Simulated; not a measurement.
# HgS: the cost of one run

Program: an electronic-structure code. Level of theory: DFT PBE, scalar-relativistic, plane waves, PAW. These are calculated values, not measurements.

1 further run of the same task is left out (set aside as unsound or not needed).

## Step 1: Starting point

The structure is orthorhombic, space group Pmn2_1 (No. 31). The conventional cell has a = 4.092 Å, b = 28.395 Å, c = 6.480 Å, α = 90.00°, β = 90.00°, γ = 90.00°. Hg (site symmetry m) is surrounded by 3 S at 2.46 to 2.52 Å. Around S (site symmetry m) lie 3 Hg at 2.46 to 2.52 Å.

As a file:

```
Hg S
1.0
     7.66024   -0.29788    0.00000
    -2.05072    3.54108    0.00000
     0.00000    0.00000   28.39475
Hg S
2 2
Cartesian
  0.9376 0.3627 8.2651
  4.7697 0.2104 7.7349
  2.7031 1.3782 6.8770
  6.5321 1.2314 9.1230
```

It is the end of an earlier relaxation with the same method, from a generated guess; it is a trial structure. At a tolerance of 0.02 Å it has layer group pm2_1n (No. 32); it has 6.63 Å²/atom, an uncorrected energy of -0.08 eV/atom over the elements.

Only a and b are periodic; c spans vacuum, so the box's volume, pressure and space group aren't properties of the sheet.

## Step 2: Bands, states and charges

The input, input.yaml:

```yaml
crystal:
  lattice:
    - [7.660239, -0.297882, 0.0]
    - [-2.050721, 3.541085, 0.0]
    - [0.0, 0.0, 28.394755]
  atoms:
    - { symbol: Hg, position: [0.153271, 0.115325, 0.291078] }
    - { symbol: Hg, position: [0.653269, 0.114372, 0.272407] }
    - { symbol: S, position: [0.467605, 0.428544, 0.242192] }
    - { symbol: S, position: [0.967605, 0.429134, 0.321292] }
  periodic: [true, true, false]
basis:
  ecutwfc: 420
kpoints:
  mp_grid: { grid: [4, 8, 1] }
  band_path:
    path: [[-0.5, 0.0, 0.0], [0.0, 0.0, 0.0], [0.5, -0.5, 0.0]]
    npoints: 14
hamiltonian:
  xc: pbe
scf:
  occupations: { method: gaussian, width: 0.02 }
  n_extra_bands: 10
output:
  forces: true
  stress: true
  eigenvalues: true
  populations: true
  dos: { projected: true, de: 0.02, nscf_kmesh: { grid: [6, 12, 1] } }
  bader: true
```

Started as:

```sh
dft run input.yaml --threads 1 --pin off --max-ram 3072MiB --backend cpu --events-out ev --progress --plain --runs-dir out
```

**Question.** How long does this run take on 1 thread of AMD EPYC 7R43 (Zen 3), shared host, and how much memory does it need?

About 4.5 min, with a peak of 1.2 GiB.
